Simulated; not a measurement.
# SiGeO4: one candidate of a structure search, part 3 of 3

The task: take a trial cell of SiGeO4 to zero force and stress.

DFT PBE, scalar-relativistic, plane waves, PAW. The steps go on from the part before.

### Step 4. Final relaxation

The end of the coarse run is made exact in the group found at a tolerance of 0.06 Å and reduced to its primitive cell.

Input file input.yaml:

```yaml
crystal:
  lattice:
    - [3.584876009, -3.5876768338, 0.0]
    - [3.584876009, 3.5876768338, 0.0]
    - [0.0, 0.0, 7.0962797803]
  atoms:
    - { symbol: Si, position: [0.8102883557, 0.1897116443, 0.75] }
    - { symbol: Si, position: [0.1897116443, 0.8102883557, 0.25] }
    - { symbol: Ge, position: [0.3098886844, 0.3098886844, 0.5] }
    - { symbol: Ge, position: [0.6901113156, 0.6901113156, 0.0] }
    - { symbol: O, position: [0.2699847628, 0.6430708751, 0.4382854119] }
    - { symbol: O, position: [0.7300152372, 0.3569291249, 0.9382854119] }
    - { symbol: O, position: [0.3569291249, 0.7300152372, 0.0617145881] }
    - { symbol: O, position: [0.122301254, 0.2356983506, 0.700917753] }
    - { symbol: O, position: [0.6430708751, 0.2699847628, 0.5617145881] }
    - { symbol: O, position: [0.2356983506, 0.122301254, 0.299082247] }
    - { symbol: O, position: [0.7643016494, 0.877698746, 0.799082247] }
    - { symbol: O, position: [0.877698746, 0.7643016494, 0.200917753] }
basis:
  ecutwfc: 420
kpoints:
  mp_grid: { grid: [6, 6, 4] }
hamiltonian:
  xc: pbe
scf:
  occupations: { method: gaussian, width: 0.02 }
output:
  forces: true
  stress: true
  eigenvalues: true
relax:
  adjacent_minimum: "off"
  f_tol: 0.01
  max_steps: 80
  cell: { stress_tol: 0.05 }
```

Command:

```console
$ dft run input.yaml --threads 1 --pin off --max-ram 2560MiB --backend cpu --events-out ev --progress --plain --runs-dir out
```

Standard output:

```text
Warning: RAYON_NUM_THREADS=1 ignored (pool sized by the plan → 1); use --threads N
Engine: dft, x86_64-unknown-linux-gnu
Pseudopotentials: kind: paw
Pseudopotential: Si, paw, valence charge 4, recommended cutoff 420 eV (normal), Si.paw
Pseudopotential: Ge, paw, valence charge 14, recommended cutoff 420 eV (normal), Ge.paw
Pseudopotential: O, paw, valence charge 6, recommended cutoff 420 eV (normal), O.paw
Functional definition: PBE
  parameter kappa = 0.804
  parameter beta = 0.06672455060314922
  exchange = pbe_x(kappa = kappa, mu = beta*pi^2/3)
  correlation = pbe_c(beta = beta)
Crystal: 12 atoms, lattice volume = 182.536 Å³
Basis set: ecut = 420 eV, 3579 PW (Γ), exchange–correlation on 72×72×96 points (8 copies of the dense FFT grid, shifted against one another)
Bands: 54, of which v1, the nominal top of the filled ones, is band 42 counted from 1 (41 counted from 0)
Symmetry: 4 space group operations
Space group: C2221 (ITA 20), of the structure as read, at distance tolerance 5.7e-5 Å
k-points: 39 of 144 (time reversal used)
Non-local potential: Si, projectors of the file, l = 0: 2, l = 1: 2, l = 2: 2
Non-local potential: Ge, projectors of the file, l = 0: 2, l = 1: 2, l = 2: 3, l = 3: 1
Non-local potential: O, projectors of the file, l = 0: 2, l = 1: 2, l = 2: 1
PAW form: soft (Blöchl's): semilocal exchange-correlation on the pseudo side does not see the compensation charge
PAW one-centre angular grid: Si, 110 points (default); XC on 64 Gauss nodes
PAW one-centre angular grid: Ge, 590 points (default); XC on 64 Gauss nodes
PAW one-centre angular grid: O, 110 points (default); XC on 64 Gauss nodes
Initial density: superposition of atomic densities (neutral atoms: chi_scale 0, normalization atom), corrected by the library's trained network
Initial wavefunctions: pseudopotential atomic-orbital guess
Functional: x = pbe(κ = 0.804, μ = 0.2195149727645171), c = pbe(β = 0.06672455060314922)
SCF iter   1: F=—  HF=-14407.363837 eV  |F-HF|=—  |Δ(HF+E_count)|=         —  Δρ=1.62e-3  dr2=1.72e-3  ethr=1.77e-3  ⟨swp⟩=6.1  Hψ=8869  notcnv=0  defer=51
preconditioner: auto → Resta (q_TF=auto, 2.397 Å⁻¹)  ε∞=2.7  [insulator: Δε(μ)=4.224 eV  Ē_g=19.386 eV  σ=0.020 eV  W_gap=1.00  n_scr=36 (ndim 8)  ℏωp=25.2 eV  f_vac=0.250  D(μ)=0.00/eV (n_scr^D=0)  ε∞_Penn≈2.7]
SCF iter   2: F=—  HF=-14407.369152 eV  |F-HF|=—  |Δ(HF+E_count)|=   5.31e-3  Δρ=7.84e-4  dr2=8.09e-4  ethr=2.05e-6  ⟨swp⟩=2.8  Hψ=4566  notcnv=0  defer=250
SCF iter   3: F=—  HF=-14407.369983 eV  |F-HF|=—  |Δ(HF+E_count)|=   8.30e-4  Δρ=2.82e-4  dr2=1.12e-4  ethr=9.63e-7  ⟨swp⟩=2.0  Hψ=3001  notcnv=0  defer=250
SCF iter   4: F=—  HF=-14407.370018 eV  |F-HF|=—  |Δ(HF+E_count)|=   3.51e-5  Δρ=8.71e-5  dr2=2.04e-5  ethr=1.33e-7  ⟨swp⟩=2.0  Hψ=3493  notcnv=0  defer=250
SCF iter   5: F=—  HF=-14407.370256 eV  |F-HF|=—  |Δ(HF+E_count)|=   2.39e-4  Δρ=4.92e-5  dr2=4.73e-6  ethr=2.43e-8  ⟨swp⟩=2.1  Hψ=2699  notcnv=0  defer=250
SCF iter   6: F=—  HF=-14407.370257 eV  |F-HF|=—  |Δ(HF+E_count)|=   9.12e-7  Δρ=1.07e-5  dr2=1.74e-7  ethr=5.63e-9  ⟨swp⟩=2.0  Hψ=2793  notcnv=0  defer=250
SCF iter   7: F=—  HF=-14407.370257 eV  |F-HF|=—  |Δ(HF+E_count)|=   1.68e-7  Δρ=8.76e-6  dr2=1.14e-7  ethr=1.19e-10  ⟨swp⟩=12.5  Hψ=10071  notcnv=0
SCF iter   8: F=-14407.370257 eV  HF=-14407.370257 eV  |F-HF|=1.84e-10  |Δ(HF+E_count)|=   2.00e-8  Δρ=1.71e-6  dr2=6.18e-9  ethr=1.19e-10  ⟨swp⟩=4.3  Hψ=6899  notcnv=0
SCF 1 converged in 8 iterations: F = -14407.370257 eV  dr2 = 6.18e-9
relax step   1: F+E_penalty+E_count = -14407.37025729 eV  Δ(F+E_penalty+E_count) = +0.000e0 eV  max|allowed force component| = 1.918e-2 eV/Å  Δτ_max = 0.0000 Å  P = +0.112 GPa  Ω = 182.536 Å³  (8 SCF iters, dr2 threshold 1.00e-7 eV, accepted)
Crystal: 12 atoms, lattice volume = 182.839 Å³
Initial density: handed on by an earlier stage of this run
Initial wavefunctions: those handed on with the density
iter 1 solved again at ethr=2.22e-7 eV; its pass at ethr=3.10e-3 eV (dr2=1.87e-4 eV) is discarded
SCF iter   1: F=—  HF=-14407.369271 eV  |F-HF|=—  |Δ(HF+E_count)|=         —  Δρ=5.10e-4  dr2=1.79e-4  ethr=2.22e-7  ⟨swp⟩=2.9  Hψ=8474  notcnv=0
preconditioner: auto → Resta (q_TF=auto, 2.397 Å⁻¹)  ε∞=2.7  [insulator: Δε(μ)=4.220 eV  Ē_g=19.379 eV  σ=0.020 eV  W_gap=1.00  n_scr=36 (ndim 8)  ℏωp=25.2 eV  f_vac=0.252  D(μ)=0.00/eV (n_scr^D=0)  ε∞_Penn≈2.7]
SCF iter   2: F=—  HF=-14407.369246 eV  |F-HF|=—  |Δ(HF+E_count)|=   2.50e-5  Δρ=2.58e-4  dr2=4.31e-5  ethr=2.14e-7  ⟨swp⟩=2.0  Hψ=3617  notcnv=0
SCF iter   3: F=—  HF=-14407.369497 eV  |F-HF|=—  |Δ(HF+E_count)|=   2.51e-4  Δρ=6.65e-5  dr2=6.22e-6  ethr=5.13e-8  ⟨swp⟩=2.8  Hψ=3777  notcnv=0
SCF iter   4: F=—  HF=-14407.369496 eV  |F-HF|=—  |Δ(HF+E_count)|=   7.83e-7  Δρ=1.78e-5  dr2=4.64e-7  ethr=7.40e-9  ⟨swp⟩=2.0  Hψ=3095  notcnv=0
SCF iter   5: F=—  HF=-14407.369496 eV  |F-HF|=—  |Δ(HF+E_count)|=   1.89e-7  Δρ=8.52e-6  dr2=9.53e-8  ethr=1.09e-10  ⟨swp⟩=7.1  Hψ=9389  notcnv=0
SCF iter   6: F=-14407.369496 eV  HF=-14407.369496 eV  |F-HF|=1.02e-8  |Δ(HF+E_count)|=   5.36e-9  Δρ=1.90e-6  dr2=6.42e-9  ethr=1.09e-10  ⟨swp⟩=4.0  Hψ=6495  notcnv=0
SCF 2 converged in 6 iterations: F = -14407.369496 eV  dr2 = 6.42e-9
relax step   2: F+E_penalty+E_count = -14407.36949633 eV  Δ(F+E_penalty+E_count) = +7.610e-4 eV  max|allowed force component| = 1.198e-2 eV/Å  Δτ_max = 0.0025 Å  P = +0.039 GPa  Ω = 182.839 Å³  energy of the carried Pulay correction = -9.843e-4 eV  (6 SCF iters, dr2 threshold 9.18e-8 eV, accepted)
Crystal: 12 atoms, lattice volume = 183.280 Å³
iter 1 solved again at ethr=4.39e-7 eV; its pass at ethr=3.10e-3 eV (dr2=3.69e-4 eV) is discarded
SCF iter   1: F=—  HF=-14407.367993 eV  |F-HF|=—  |Δ(HF+E_count)|=         —  Δρ=7.31e-4  dr2=3.70e-4  ethr=4.39e-7  ⟨swp⟩=3.0  Hψ=8551  notcnv=0
preconditioner: auto → Resta (q_TF=auto, 2.396 Å⁻¹)  ε∞=2.7  [insulator: Δε(μ)=4.219 eV  Ē_g=19.374 eV  σ=0.020 eV  W_gap=1.00  n_scr=36 (ndim 8)  ℏωp=25.1 eV  f_vac=0.253  D(μ)=0.00/eV (n_scr^D=0)  ε∞_Penn≈2.7]
SCF iter   2: F=—  HF=-14407.367938 eV  |F-HF|=—  |Δ(HF+E_count)|=   5.55e-5  Δρ=3.71e-4  dr2=9.46e-5  ethr=4.39e-7  ⟨swp⟩=1.9  Hψ=3230  notcnv=0
SCF iter   3: F=—  HF=-14407.368208 eV  |F-HF|=—  |Δ(HF+E_count)|=   2.70e-4  Δρ=7.92e-5  dr2=8.72e-6  ethr=1.13e-7  ⟨swp⟩=2.4  Hψ=3702  notcnv=0
SCF iter   4: F=—  HF=-14407.368205 eV  |F-HF|=—  |Δ(HF+E_count)|=   3.15e-6  Δρ=2.71e-5  dr2=1.04e-6  ethr=1.04e-8  ⟨swp⟩=2.8  Hψ=3611  notcnv=0
SCF iter   5: F=—  HF=-14407.368205 eV  |F-HF|=—  |Δ(HF+E_count)|=   2.40e-7  Δρ=7.80e-6  dr2=8.03e-8  ethr=1.24e-9  ⟨swp⟩=2.0  Hψ=3033  notcnv=0
SCF iter   6: F=—  HF=-14407.368205 eV  |F-HF|=—  |Δ(HF+E_count)|=   4.05e-8  Δρ=2.23e-6  dr2=1.02e-8  ethr=1.20e-11  ⟨swp⟩=7.1  Hψ=9046  notcnv=0
SCF iter   7: F=-14407.368205 eV  HF=-14407.368205 eV  |F-HF|=8.04e-10  |Δ(HF+E_count)|=   1.90e-8  Δρ=4.47e-7  dr2=4.39e-10  ethr=1.20e-11  ⟨swp⟩=4.5  Hψ=7016  notcnv=0
SCF 3 converged in 7 iterations: F = -14407.368205 eV  dr2 = 4.39e-10
relax step   3: F+E_penalty+E_count = -14407.36820525 eV  Δ(F+E_penalty+E_count) = +1.291e-3 eV  max|allowed force component| = 4.850e-3 eV/Å  Δτ_max = 0.0041 Å  P = -0.030 GPa  Ω = 183.280 Å³  energy of the carried Pulay correction = -2.418e-3 eV  (7 SCF iters, dr2 threshold 1.01e-8 eV, accepted)
Initial wavefunctions: pseudopotential atomic-orbital guess (no wavefunctions were taken with the density)
iter 1 solved again at ethr=4.70e-7 eV; its pass at ethr=3.10e-3 eV (dr2=3.95e-4 eV) is discarded
SCF iter   1: F=—  HF=-14407.367507 eV  |F-HF|=—  |Δ(HF+E_count)|=         —  Δρ=1.71e-4  dr2=1.44e-6  ethr=4.70e-7  ⟨swp⟩=4.3  Hψ=14892  notcnv=0
preconditioner: auto → Resta (q_TF=auto, 2.396 Å⁻¹)  ε∞=2.7  [insulator: Δε(μ)=4.219 eV  Ē_g=19.376 eV  σ=0.020 eV  W_gap=1.00  n_scr=36 (ndim 8)  ℏωp=25.1 eV  f_vac=0.252  D(μ)=0.00/eV (n_scr^D=0)  ε∞_Penn≈2.7]
SCF iter   2: F=—  HF=-14407.369903 eV  |F-HF|=—  |Δ(HF+E_count)|=   2.40e-3  Δρ=8.61e-5  dr2=3.76e-7  ethr=1.71e-9  ⟨swp⟩=2.0  Hψ=3393  notcnv=0
SCF iter   3: F=—  HF=-14407.370638 eV  |F-HF|=—  |Δ(HF+E_count)|=   7.34e-4  Δρ=1.75e-5  dr2=4.51e-8  ethr=4.48e-10  ⟨swp⟩=2.0  Hψ=3348  notcnv=0
SCF iter   4: F=—  HF=-14407.370666 eV  |F-HF|=—  |Δ(HF+E_count)|=   2.82e-5  Δρ=7.11e-7  dr2=8.74e-10  ethr=5.37e-11  ⟨swp⟩=2.0  Hψ=3318  notcnv=0
SCF iter   5: F=-14407.370666 eV  HF=-14407.370666 eV  |F-HF|=4.69e-10  |Δ(HF+E_count)|=   1.99e-9  Δρ=2.55e-7  dr2=1.20e-10  ethr=1.00e-12  ⟨swp⟩=5.7  Hψ=8189  notcnv=0
SCF 4 converged in 5 iterations: F = -14407.370666 eV  dr2 = 1.20e-10
relax step   4: F+E_penalty+E_count = -14407.37066586 eV  Δ(F+E_penalty+E_count) = -2.461e-3 eV  max|allowed force component| = 4.844e-3 eV/Å  Δτ_max = 0.0000 Å  P = -0.006 GPa  Ω = 183.280 Å³  stress off target by 2.51e-2 GPa  SCF on the basis re-selected at this cell (its energy is not comparable with the rows above)  (5 SCF iters)
basis re-selected at this cell: Δ(F+E_penalty+E_count) = -2.461e-3 eV, ΔP = +0.024 GPa vs the last step (what re-selecting the basis moved, of the pressure what is left beyond the Pulay correction that the steps carried, after the strain that the cell walked since its last selection, with what the two solves' SCF thresholds leave and, on support functions, any second-order correction that the steps lacked; it is no measure of the basis error at this ecutwfc). This SCF's stress stands 2.51e-2 GPa from its target on what of the cell is left free (relax.cell.stress_tol is 5.00e-2 GPa) and its largest allowed force component is 4.84e-3 eV/Å (relax.f_tol is 1.00e-2 eV/Å): within both
SCF converged after 5 iterations
Free energy (F): -14407.370666 eV
Harris-Foulkes:  -14407.370666 eV  (|F-HF|=4.69e-10)
Internal energy: -14407.370666 eV  (E = F + TS)
E sigma→0 (E₀):  -14407.370666 eV
Fermi energy:    3.797939 eV
--- Per-component energies (eV) ---
  E_band       = -740.018874
  E_kinetic    = 1723.567648
  E_local      = -10444.639441  (includes V_loc(G=0)·N_el)
  E_nonlocal   = 1284.401321
  E_hartree    = 4307.278283
  E_xc         = -849.272741
  E_vxc        = -973.243073  (∫ρ·V_xc dr)
  E_paw        = -6348.698267  (= ΣΔE_a)
  E_vpaw       = -944.683474  (= ΣTr[D̂ρ^β])
  E_aug_tail   = 0.020873  (compensation charges beyond the density's cutoff)
  E_ewald      = -4080.028341
  E_smearing   = -0.000000  (= −TS)
  E_closure    = -0.000000  (closes the sum)
  Σ components = -14407.370666   (vs F -14407.370666, Δ=0.00e0)
--- Forces (eV/Å), atoms counted from 1 ---
  atom   1  Si     0.00000000    -0.00187370     0.00000000
  atom   2  Si     0.00000000     0.00187370     0.00000000
  atom   3  Ge     0.00335494     0.00000000     0.00000000
  atom   4  Ge    -0.00335494     0.00000000     0.00000000
  atom   5  O     -0.00291475    -0.00058856    -0.00484434
  atom   6  O      0.00291475     0.00058856    -0.00484434
  atom   7  O      0.00291475    -0.00058856     0.00484434
  atom   8  O     -0.00236543     0.00202783    -0.00368098
  atom   9  O     -0.00291475     0.00058856     0.00484434
  atom  10  O     -0.00236543    -0.00202783     0.00368098
  atom  11  O      0.00236543     0.00202783     0.00368098
  atom  12  O      0.00236543    -0.00202783    -0.00368098
  max |Σ_I F_I| component: 1.04e-17 eV/Å
--- Stress (GPa, compression-positive) ---
       -0.000167       0.000000       0.000000
        0.000000       0.006677       0.000000
        0.000000       0.000000      -0.025112
  P = ⅓ Tr σ = -0.0062 GPa (-0.062 kbar)
--- Band table (eV; the first three rows and the last of 39) ---
  k-point 0: bands = ["-21.7029", "-21.6985", "-21.6969", "-21.6962", "-21.6832", "-21.6776", "-21.4375", "-21.4372", "-21.4353", "-21.4353", "-17.2652", "-16.3507", "-16.3028", "-15.1454", "-15.0400", "-15.0326", "-15.0240", "-15.0175", "-7.5679", "-5.8074", "-4.9587", "-3.5651", "-3.3920", "-3.3380", "-2.9111", "-2.6604", "-0.9841", "-0.8873", "-0.8572", "-0.2755", "-0.0119", "0.1997", "0.2978", "0.4471", "0.4748", "0.5554", "0.5711", "1.0283", "1.0857", "1.1839", "1.2602", "1.6885", "5.9074", "8.0827", "9.9954", "10.3161", "10.4432", "10.4540", "11.2794", "11.3404", "12.1656", "12.4236", "12.6360", "12.7859"]
  k-point 1: bands = ["-21.7018", "-21.6982", "-21.6972", "-21.6970", "-21.6825", "-21.6785", "-21.4374", "-21.4373", "-21.4353", "-21.4353", "-17.1985", "-16.7047", "-15.9161", "-15.2508", "-15.0407", "-15.0350", "-15.0211", "-15.0170", "-7.3960", "-6.2785", "-4.5243", "-3.6690", "-3.3723", "-3.2222", "-3.0249", "-2.7581", "-0.8820", "-0.8324", "-0.7888", "-0.3351", "0.0406", "0.2125", "0.2734", "0.3622", "0.4898", "0.5107", "0.5289", "1.0259", "1.1008", "1.1253", "1.2828", "1.6191", "6.2267", "7.7701", "9.8469", "10.4283", "10.4976", "11.0014", "11.0855", "11.2381", "11.8831", "12.2843", "12.6266", "12.9932"]
  k-point 2: bands = ["-21.6994", "-21.6994", "-21.6977", "-21.6977", "-21.6806", "-21.6806", "-21.4373", "-21.4373", "-21.4353", "-21.4353", "-17.0053", "-17.0053", "-15.5328", "-15.5328", "-15.0389", "-15.0389", "-15.0179", "-15.0179", "-6.9258", "-6.9258", "-3.9915", "-3.9915", "-3.2340", "-3.2340", "-2.9921", "-2.9921", "-0.7668", "-0.7668", "-0.5862", "-0.5862", "0.1889", "0.1889", "0.3161", "0.3161", "0.3613", "0.3613", "0.7509", "0.7509", "1.1398", "1.1398", "1.4401", "1.4401", "6.9879", "6.9879", "10.2121", "10.2121", "10.6472", "10.6472", "11.2782", "11.2782", "12.1961", "12.1961", "12.6638", "12.6638"]
  k-point 38: bands = ["-21.7059", "-21.7059", "-21.6958", "-21.6958", "-21.6779", "-21.6779", "-21.4375", "-21.4375", "-21.4355", "-21.4355", "-16.2808", "-16.2808", "-16.2429", "-16.2429", "-15.1498", "-15.1498", "-15.1350", "-15.1350", "-5.9001", "-5.9001", "-4.9615", "-4.9615", "-2.7381", "-2.7381", "-2.6458", "-2.6458", "-0.8529", "-0.8529", "-0.7858", "-0.7858", "-0.3063", "-0.3063", "-0.1388", "-0.1388", "0.4396", "0.4396", "0.8274", "0.8274", "1.1997", "1.1997", "1.4268", "1.4268", "8.0270", "8.0270", "10.0686", "10.0686", "10.5505", "10.5505", "10.7633", "10.7633", "11.4241", "11.4241", "12.0034", "12.0034"]
--- Relaxed structure (3 steps of the walk, 3 accepted, 1 SCFs on fresh bases) ---
  F+E_penalty+E_count = -14407.37066586 eV   max|allowed force component| = 4.844e-3 eV/Å   (the final SCF, on the basis selected at the relaxed cell)
  cell:  # Å, volume = 183.2804 Å³
    - [3.5868592250290963, -3.590306639944374, 0.0]
    - [3.5868592250290963, 3.590306639944374, 0.0]
    - [0.0, 0.0, 7.116068375801952]
  atoms:
    - { symbol: Si, position: [0.8096286969924976, 0.19037130300750238, 0.7499999999999998] }
    - { symbol: Si, position: [0.19037130300750238, 0.8096286969924976, 0.24999999999999997] }
    - { symbol: Ge, position: [0.30932149260966707, 0.30932149260966707, 0.49999999999999994] }
    - { symbol: Ge, position: [0.6906785073903329, 0.6906785073903329, -2.5464097763247738e-21] }
    - { symbol: O, position: [0.2697208113038755, 0.642045309689972, 0.4377592400709725] }
    - { symbol: O, position: [0.7302791886961244, 0.3579546903100281, 0.9377592400709726] }
    - { symbol: O, position: [0.3579546903100281, 0.7302791886961244, 0.06224075992902744] }
    - { symbol: O, position: [0.12137498160499524, 0.23601044224134002, 0.7003786838463923] }
    - { symbol: O, position: [0.642045309689972, 0.2697208113038755, 0.5622407599290272] }
    - { symbol: O, position: [0.23601044224134002, 0.12137498160499524, 0.29962131615360765] }
    - { symbol: O, position: [0.76398955775866, 0.8786250183950046, 0.7996213161536074] }
    - { symbol: O, position: [0.8786250183950046, 0.76398955775866, 0.20037868384639232] }
```

It took 3.2 min on 1 thread of Intel Xeon at 2.70GHz, shared host; peak memory 0.6 GiB.

Step by step:

| step | energy from step 1 (eV/cell) | largest force component (eV/Å) | pressure (GPa) | volume (Å³) |
| --- | --- | --- | --- | --- |
| 1 | 0.0000 | 0.0192 | 0.11 | 182.54 |
| 2 | 0.0008 | 0.0120 | 0.04 | 182.84 |
| 3 | 0.0021 | 0.0049 | -0.03 | 183.28 |
| 4 | -0.0004 | 0.0048 | -0.01 | 183.28 |

Step 1 is the start. Step 4 repeats the geometry before it on a plane-wave basis chosen anew for that cell, so its energy need not be comparable with the rows above.

Lengths and angles in the start's conventional setting:

|  | before | after | change |
| --- | --- | --- | --- |
| a (Å) | 7.170 | 7.174 | +0.1 % |
| b (Å) | 7.175 | 7.181 | +0.1 % |
| c (Å) | 7.096 | 7.116 | +0.3 % |
| volume (Å³/atom) | 15.21 | 15.27 | +0.4 % |
| shortest distance (Å) | 1.634 | 1.634 | 0.0 % |
| space group (0.01 Å) | C222_1 | C222_1 | same |

The run keeps the 4 symmetry operations of the start, so it could not have lowered the symmetry.

### Step 5. What came out

What follows sums up all 3 parts. Changes of volume or cell count from the first structure of part 1.

| quantity | value |
| --- | --- |
| symmetry at the end (tolerance 0.02 Å) | space group C222_1 (No. 20) |
| conventional cell | a = 7.174 Å, b = 7.181 Å, c = 7.116 Å, α = 90.00°, β = 90.00°, γ = 90.00° |
| volume | 15.27 Å³/atom |
| energy over the elements (uncorrected; H, N, O, F and Cl as molecules) | -2.17 eV/atom |
| gap on the mesh | 4.22 eV |

In words: The space group C222_1 (No. 20) is kept, and the volume per atom grows by 29.6 % from the first guess. It lies below the elements, which doesn't yet make it stable: competing phases were not computed in this session. No finished test with a distortion of lower symmetry is shown, so the end may be a saddle point.
